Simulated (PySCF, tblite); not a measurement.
# C4H12GeN2O: geometry, infrared bands and NMR shifts

Aim: predict the infrared bands and NMR shifts of C4H12GeN2O (`CC(=O)[NH][GeH2][N](C)C`).

Computed with tblite 0.8.0 and PySCF 2.14.0, with density-fitted response routines of our own, on a single molecule in the gas phase. Atoms are numbered from 0 throughout.

## 1. The starting structure

20 atoms, charge 0, multiplicity 1; geometry from: force field or distance geometry start.

Bonds of the start (Å): C0–C1 1.49, C1–O2 1.27, C1–N3 1.42, N3–Ge4 1.88, Ge4–N5 1.89, N5–C6 1.46, N5–C7 1.45, C0–H8 1.09, C0–H9 1.12, C0–H10 1.12, N3–H11 1.03, Ge4–H12 1.55, Ge4–H13 1.55, C6–H14 1.11, C6–H15 1.12, C6–H16 1.10, C7–H17 1.11, C7–H18 1.10, C7–H19 1.13.

## 2. Geometry optimisation with GFN2-xTB

The job: settings as JSON, then the geometry in Å.

```
{"job": {"kind": "relax", "xc": "GFN2-xTB", "basis": "xTB"}, "charge": 0, "multiplicity": 1}
C      3.813500    -0.140300    -0.371600
C      2.448200    -0.499700     0.114700
O      2.359400    -1.210000     1.158400
N      1.270900    -0.069400    -0.552700
Ge    -0.352100    -0.630500     0.222000
N     -1.818500     0.014500    -0.785100
C     -1.922400     1.446000    -0.503300
C     -2.977300    -0.571400    -0.139200
H      4.442100    -1.002100    -0.594600
H      4.281300     0.454200     0.457800
H      3.733700     0.557900    -1.241400
H      1.296400     0.506100    -1.404700
H     -0.524000    -0.061000     1.658200
H     -0.469700    -2.179200     0.170000
H     -1.631300     1.691000     0.538000
H     -2.983000     1.778400    -0.640600
H     -1.289000     2.071400    -1.154300
H     -3.926600    -0.375400    -0.676400
H     -2.772400    -1.642100     0.022600
H     -2.984400    -0.127500     0.899900
```

Run with:

```console
> OMP_NUM_THREADS=1 python probes_run.py task.json out
```

The driver reads the jobs from task.json and runs them one after another.

Log:

```text
step      E/eV     max force
  0    -721.32087    3.538
  1    -721.57088    3.101
  2    -721.70589    0.817
  3    -721.79406    0.669
  4    -721.85142    0.810
  5    -721.88753    0.605
  6    -721.92842    0.410
  7    -721.95675    0.465
  8    -721.99339    0.540
  9    -722.02910    0.562
 10    -722.06236    0.553
 11    -722.08478    0.378
 12    -722.09974    0.249
 13    -722.11269    0.252
 14    -722.12470    0.327
 15    -722.13485    0.270
 16    -722.14392    0.211
 17    -722.15229    0.216
 18    -722.15936    0.213
 19    -722.16455    0.178
 20    -722.16833    0.115
 21    -722.17183    0.141
 22    -722.17570    0.176
 23    -722.17976    0.183
 24    -722.18379    0.125
 25    -722.18796    0.149
 26    -722.19267    0.169
 27    -722.19804    0.179
 28    -722.20382    0.158
 29    -722.20976    0.156
 30    -722.21602    0.210
 31    -722.22246    0.204
 32    -722.22850    0.210
 33    -722.23376    0.171
 34    -722.23849    0.179
 35    -722.24347    0.223
 36    -722.24842    0.257
 37    -722.24723    0.356
 38    -722.25532    0.140
 39    -722.25808    0.135
 40    -722.26586    0.243
 41    -722.26971    0.277
 42    -722.27568    0.195
 43    -722.27890    0.127
 44    -722.28123    0.115
 45    -722.28324    0.123
 46    -722.28519    0.125
 47    -722.28681    0.089
 48    -722.28798    0.089
 49    -722.28885    0.073
 50    -722.28962    0.069
 51    -722.29053    0.059
 52    -722.29139    0.068
 53    -722.29226    0.071
 54    -722.29310    0.077
 55    -722.29401    0.079
 56    -722.29490    0.081
 57    -722.29586    0.087
 58    -722.29701    0.078
 59    -722.29853    0.103
 60    -722.29996    0.099
 61    -722.30106    0.062
 62    -722.30161    0.056
 63    -722.30207    0.053
 64    -722.30256    0.059
 65    -722.30331    0.057
 66    -722.30360    0.041
 67    -722.30382    0.030
 68    -722.30396    0.029
 69    -722.30412    0.032
 70    -722.30429    0.040
 71    -722.30450    0.041
 72    -722.30472    0.037
 73    -722.30494    0.028
 74    -722.30514    0.036
 75    -722.30533    0.035
 76    -722.30553    0.036
 77    -722.30572    0.030
 78    -722.30588    0.023
 79    -722.30602    0.023
 80    -722.30619    0.032
 81    -722.30643    0.043
 82    -722.30674    0.047
 83    -722.30712    0.043
 84    -722.30755    0.047
 85    -722.30801    0.065
 86    -722.30851    0.067
 87    -722.30907    0.052
 88    -722.30971    0.052
 89    -722.31037    0.053
 90    -722.31094    0.048
 91    -722.31134    0.046
 92    -722.31162    0.043
 93    -722.31188    0.034
 94    -722.31215    0.037
 95    -722.31245    0.033
 96    -722.31274    0.045
 97    -722.31310    0.045
 98    -722.31350    0.044
 99    -722.31405    0.048
100    -722.31430    0.037
101    -722.31456    0.031
102    -722.31478    0.042
103    -722.31505    0.054
104    -722.31532    0.053
105    -722.31555    0.035
106    -722.31573    0.033
107    -722.31589    0.033
108    -722.31604    0.031
109    -722.31618    0.035
110    -722.31629    0.031
111    -722.31639    0.022
112    -722.31647    0.017
113    -722.31655    0.017
114    -722.31661    0.017
115    -722.31667    0.018
116    -722.31673    0.018
117    -722.31678    0.018
118    -722.31684    0.018
119    -722.31691    0.019
120    -722.31699    0.019
121    -722.31708    0.018
122    -722.31716    0.018
123    -722.31722    0.018
124    -722.31726    0.017
125    -722.31733    0.018
126    -722.31741    0.023
127    -722.31750    0.025
128    -722.31757    0.020
129    -722.31761    0.014
130    -722.31765    0.014
131    -722.31770    0.021
132    -722.31778    0.031
133    -722.31788    0.035
134    -722.31797    0.026
135    -722.31806    0.023
136    -722.31813    0.020
137    -722.31819    0.020
138    -722.31824    0.014
139    -722.31827    0.011
140    -722.31830    0.011
141    -722.31833    0.019
142    -722.31837    0.025
143    -722.31843    0.023
144    -722.31849    0.018
145    -722.31856    0.019
146    -722.31862    0.018
147    -722.31868    0.022
148    -722.31872    0.016
149    -722.31875    0.015
150    -722.31878    0.014
151    -722.31882    0.015
152    -722.31888    0.019
153    -722.31897    0.029
154    -722.31907    0.032
155    -722.31918    0.024
156    -722.31928    0.023
157    -722.31937    0.022
158    -722.31948    0.026
159    -722.31960    0.023
160    -722.31975    0.022
161    -722.31989    0.021
162    -722.31997    0.052
163    -722.32012    0.027
164    -722.32026    0.025
165    -722.32059    0.028
166    -722.32071    0.029
167    -722.32086    0.024
168    -722.32108    0.034
169    -722.32124    0.032
170    -722.32146    0.037
171    -722.32165    0.034
172    -722.32182    0.032
173    -722.32199    0.029
174    -722.32212    0.025
175    -722.32226    0.024
176    -722.32240    0.028
177    -722.32252    0.047
178    -722.32258    0.061
179    -722.32281    0.029
180    -722.32293    0.024
181    -722.32314    0.030
182    -722.32325    0.031
183    -722.32342    0.029
184    -722.32357    0.023
185    -722.32368    0.022
186    -722.32376    0.034
187    -722.32386    0.028
188    -722.32398    0.022
189    -722.32412    0.025
190    -722.32424    0.024
191    -722.32440    0.026
192    -722.32456    0.039
193    -722.32470    0.046
194    -722.32490    0.033
195    -722.32515    0.031
196    -722.32537    0.029
197    -722.32555    0.031
198    -722.32578    0.030
199    -722.32606    0.043
200    -722.32639    0.037
201    -722.32667    0.029
202    -722.32687    0.028
203    -722.32699    0.035
204    -722.32708    0.046
205    -722.32723    0.027
206    -722.32731    0.011
207    -722.32737    0.009
```

Relaxation path: (not every step is listed)

```
step  energy from step 0 (eV)  largest force (eV/Å)
   0                   0.0000                3.5378
   1                  -0.2500                3.1015
   2                  -0.3850                0.8174
   3                  -0.4732                0.6690
   4                  -0.5305                0.8097
   5                  -0.5667                0.6049
   6                  -0.6075                0.4103
   7                  -0.6359                0.4646
   8                  -0.6725                0.5402
  27                  -0.8772                0.1794
  46                  -0.9643                0.1248
  65                  -0.9824                0.0574
  84                  -0.9867                0.0475
 103                  -0.9942                0.0538
 122                  -0.9963                0.0183
 141                  -0.9975                0.0186
 160                  -0.9989                0.0218
 179                  -1.0019                0.0293
 198                  -1.0049                0.0305
 202                  -1.0060                0.0284
 203                  -1.0061                0.0347
 204                  -1.0062                0.0457
 205                  -1.0064                0.0273
 206                  -1.0064                0.0110
 207                  -1.0065                0.0091
```

Distances of close pairs at the start and the end, largest changes first:

```
   bond  before (Å)  after (Å)  change (Å)
  C1–N3       1.420      1.343      -0.077
Ge4–H13       1.554      1.494      -0.060
 Ge4–N5       1.892      1.834      -0.058
Ge4–H12       1.555      1.507      -0.047
  C1–O2       1.266      1.221      -0.045
  C0–H9       1.123      1.088      -0.034
 C7–H19       1.130      1.097      -0.033
 C0–H10       1.118      1.088      -0.030
```

The end geometry stands in the next job.

## 3. Vibrational analysis with GFN2-xTB

The job: settings as JSON, then the geometry in Å.

```
{"job": {"kind": "ir", "xc": "GFN2-xTB", "basis": "xTB"}, "charge": 0, "multiplicity": 1}
C      3.609192    -0.147129    -0.644199
C      2.344450    -0.549234     0.069366
O      2.311390    -1.333959     1.003797
N      1.185897    -0.007799    -0.340660
Ge    -0.244268    -0.654650     0.656067
N     -1.655661     0.102248    -0.237194
C     -1.812088     1.540239    -0.227494
C     -2.930279    -0.574970    -0.316085
H      4.451609    -0.683666    -0.218036
H      3.770372     0.923764    -0.535922
H      3.529803    -0.379722    -1.704250
H      1.165736     0.602057    -1.142988
H     -0.009486    -0.194146     2.071782
H     -0.373605    -2.132357     0.475893
H     -2.441383     1.883989     0.603457
H     -2.276301     1.871732    -1.161327
H     -0.835059     2.014392    -0.135979
H     -3.426377    -0.317854    -1.256401
H     -2.767421    -1.651005    -0.289898
H     -3.601670    -0.301252     0.507640
```

Log:

```text
mode    cm-1     km/mol
  1      47.6      2.60
  2      62.5      1.94
  3      79.8      3.92
  4      85.9      4.84
  5     118.0      2.71
  6     151.0     22.02
  7     180.2      7.34
  8     226.2      0.95
  9     253.7      1.11
 10     280.0      3.81
 11     314.1     23.29
 12     331.1     20.80
 13     475.1    144.06
 14     498.2     58.09
 15     515.9     23.58
 16     526.6     25.60
 17     577.6      3.69
 18     640.8    260.19
 19     650.7     32.47
 20     713.7     46.22
 21     777.0     90.95
 22     951.7     11.15
 23     980.5     94.07
 24     992.3      0.15
 25    1005.8     25.27
 26    1053.5      0.58
 27    1093.5      0.91
 28    1131.3      4.25
 29    1143.0      9.44
 30    1194.6     47.34
 31    1244.7     25.10
 32    1366.8     62.83
 33    1389.4    482.24
 34    1415.8      2.80
 35    1423.7      1.01
 36    1455.4     11.65
 37    1464.9      9.49
 38    1474.4      0.97
 39    1481.1      5.29
 40    1504.2      8.31
 41    1511.6      1.41
 42    1684.5    383.72
 43    1911.5    298.29
 44    2035.3    349.46
 45    2877.8     74.41
 46    2880.0     82.60
 47    2938.2     35.27
 48    2944.7    107.89
 49    2990.9     43.90
 50    3006.5     33.92
 51    3022.3     14.71
 52    3026.5      8.84
 53    3064.7      8.08
 54    3440.5      0.70
```

Which atoms move in the most intense modes:

```
cm⁻¹  km/mol                                atoms
 475   144.1                   H12 40 %, H13 34 %
 641   260.2                    H12 54 %, N3 12 %
 980    94.1  N5 23 %, C6 22 %, C7 21 %, H16 15 %
1389   482.2            C1 48 %, N3 25 %, C0 10 %
1684   383.7                     C1 63 %, O2 33 %
1912   298.3                             H12 95 %
2035   349.5                             H13 95 %
2945   107.9                             H17 78 %
```

## 4. NMR shieldings: PBE0/pcSseg-1

Settings changed since step 3:

```diff
@@ -1,2 +1,2 @@
-{"job": {"kind": "ir", "xc": "GFN2-xTB", "basis": "xTB"}, "charge": 0, "multiplicity": 1}
+{"job": {"kind": "nmr", "xc": "PBE0", "basis": "pcSseg-1"}, "charge": 0, "multiplicity": 1}
 C      3.609192    -0.147129    -0.644199
```

With the program's defaults for keys left out, this is: GIAO PBE0/pcSseg-1 NMR shielding, non-relativistic, gas phase.

Log:

```text
coarse grid: 73224 points
cycle   1  E = -2420.2924197806  dE =  3.518e-01  |g| = 1.212e+00  |ddm| = 3.999e+00
cycle   2  E = -2419.8254136536  dE =  4.670e-01  |g| = 1.928e+00  |ddm| = 2.286e+00
cycle   3  E = -2420.4474201065  dE = -6.220e-01  |g| = 4.640e-01  |ddm| = 1.835e+00
cycle   4  E = -2420.4847483900  dE = -3.733e-02  |g| = 1.032e-01  |ddm| = 3.503e-01
cycle   5  E = -2420.4862249835  dE = -1.477e-03  |g| = 4.052e-02  |ddm| = 8.958e-02
cycle   6  E = -2420.4865542289  dE = -3.292e-04  |g| = 8.260e-03  |ddm| = 3.376e-02
cycle   7  E = -2420.4865666680  dE = -1.244e-05  |g| = 1.985e-03  |ddm| = 8.343e-03
cycle   8  E = -2420.4865674389  dE = -7.709e-07  |g| = 7.823e-04  |ddm| = 2.252e-03
final grid: 155528 points
cycle   9  E = -2420.4865703263  dE =  1.460e-07  |g| = 1.315e-03  |ddm| = 2.524e-03
cycle  10  E = -2420.4865696217  dE =  7.046e-07  |g| = 2.312e-03  |ddm| = 2.779e-03
cycle  11  E = -2420.4865706706  dE = -1.049e-06  |g| = 2.090e-04  |ddm| = 1.773e-03
cycle  12  E = -2420.4865706793  dE = -8.688e-09  |g| = 2.465e-05  |ddm| = 1.527e-04
cycle  13  E = -2420.4865706794  dE = -1.100e-10  |g| = 6.939e-06  |ddm| = 2.373e-05
converged SCF energy = -2420.4865706794

GIAO shielding tensors (ppm)
atom      isotropic    diamagn.    paramagn.     s11        s22        s33       span
  0 C      163.612     248.957     -85.345    139.801    155.726    195.310     55.509
  1 C        8.105     248.772    -240.667    -66.532     -6.415     97.262    163.793
  2 O     -102.805     406.060    -508.865   -363.640   -201.371    256.595    620.235
  3 N      138.537     334.529    -195.992     38.419    130.481    246.710    208.291
  4 Ge    1382.888    2759.691   -1376.803   1326.157   1377.635   1444.873    118.715
  5 N      244.520     331.946     -87.425    212.189    251.338    270.035     57.846
  6 C      143.935     246.776    -102.841    118.893    127.686    185.227     66.334
  7 C      142.798     243.284    -100.486    118.684    124.351    185.359     66.675
  8 H       29.850      25.933       3.916     25.753     28.049     35.747      9.994
  9 H       29.610      28.411       1.198     25.776     28.966     34.087      8.312
 10 H       29.677      28.390       1.287     25.810     29.079     34.142      8.332
 11 H       27.471      38.858     -11.387     21.592     29.693     31.128      9.537
 12 H       26.155      31.666      -5.511     19.269     21.908     37.289     18.020
 13 H       26.702      32.162      -5.460     19.814     22.664     37.628     17.814
 14 H       29.212      30.432      -1.220     24.744     26.686     36.204     11.460
 15 H       29.165      30.854      -1.689     24.888     26.223     36.383     11.496
 16 H       28.957      33.247      -4.289     23.123     28.841     34.908     11.784
 17 H       29.063      28.957       0.106     24.204     26.541     36.442     12.238
 18 H       28.797      29.995      -1.199     23.707     27.288     35.395     11.688
 19 H       29.260      28.503       0.757     24.426     26.899     36.455     12.028
```

Run time: 92 s. Hardware: 1 thread of Arm Neoverse N1, shared host; peak memory 0.98 GiB.

Shifts follow as δ = σ(reference) − σ, with reference shieldings (ppm) from runs at the same level and on the same kind of geometry: 1H TMS 31.72, 13C TMS 186.9, 15N NH3 267.7, 17O H2O 336.1, 73Ge GeMe4 1331. The references are single molecules in the gas phase, so shifts against H2O, NH3, PH3, H3PO4 or CFCl3 are not on the usual liquid scales and can be off by tens of ppm. Atoms listed in one row are averaged.

```
                       atoms                                  environment  σ (ppm)  δ (ppm)
                          C1                        amide carbonyl carbon      8.1    178.8
                      C6, C7                    methyl carbon bonded to N    143.4     43.6
                          C0                methyl carbon α to a carbonyl    163.6     23.3
                    H12, H13        hydrogen on a germanium bonded to 2 N    26.43     5.29
                         H11           hydrogen on an amide-type nitrogen    27.47     4.25
H14, H15, H16, H17, H18, H19      hydrogen on a methyl carbon bonded to N    29.08     2.64
                 H8, H9, H10  hydrogen on a methyl carbon α to a carbonyl    29.71     2.00
                          O2                   amide-type carbonyl oxygen   -102.8    438.9
                          N3                          amide-type nitrogen    138.5    129.2
                          N5                   nitrogen bonded to 2 C, Ge    244.5     23.2
                         Ge4                 germanium bonded to 2 N, 2 H     1383      -52
```

Charges from the same density, by scheme (e):

```
 atoms  Mulliken    IAO  Hirshfeld  ESP fit
    C0     -0.23  -0.48      -0.12    -0.63
    C1      0.37   0.44       0.17     0.89
    O2     -0.46  -0.51      -0.28    -0.61
    N3     -0.69  -0.58      -0.21    -0.83
   Ge4      0.82   0.87       0.42     0.61
    N5     -0.87  -0.48      -0.19    -0.25
C6, C7     -0.06  -0.30      -0.08    -0.38
```

Mayer bond orders: C0–C1 1.01, C1–O2 1.80, C1–N3 1.17, N3–Ge4 0.70, Ge4–N5 0.84, N5–C6 0.96, N5–C7 0.97.

## 5. Summary of results

| quantity | value |
| --- | --- |
| strongest single infrared mode (GFN2-xTB) | 1389 cm⁻¹, 482 km/mol |
| zero-point energy (GFN2-xTB) | 98.1 kcal/mol |
| 13C shifts against TMS (PBE0/pcSseg-1, means over atoms taken as alike) | 178.8, 43.6, 23.3 ppm |
| 1H shifts against TMS (PBE0/pcSseg-1, means over atoms taken as alike) | 5.29, 4.25, 2.64, 2.00 ppm |
| 17O shifts against H2O (PBE0/pcSseg-1) | 438.9 ppm |
| 15N shifts against NH3 (PBE0/pcSseg-1) | 129.2, 23.2 ppm |
| 73Ge shifts against GeMe4 (PBE0/pcSseg-1) | -52 ppm |

What this shows: Relaxing lowered the energy by 1.006 eV in 207 steps; the close pair that moved most is C1–N3, from 1.420 to 1.343 Å. No mode is imaginary among the 54: a minimum at this level. The strongest single mode, at 1389 cm⁻¹, moves mainly C1 and N3. Unscaled tight-binding wavenumbers are off by several per cent, some by more. Its intensities can rank the bands wrongly. At PBE0/pcSseg-1: Shielding is most anisotropic at O2 (span 620 ppm, paramagnetic term -509 ppm). Spin-orbit coupling is left out, which matters for shieldings and couplings at and beside the heavy atoms.
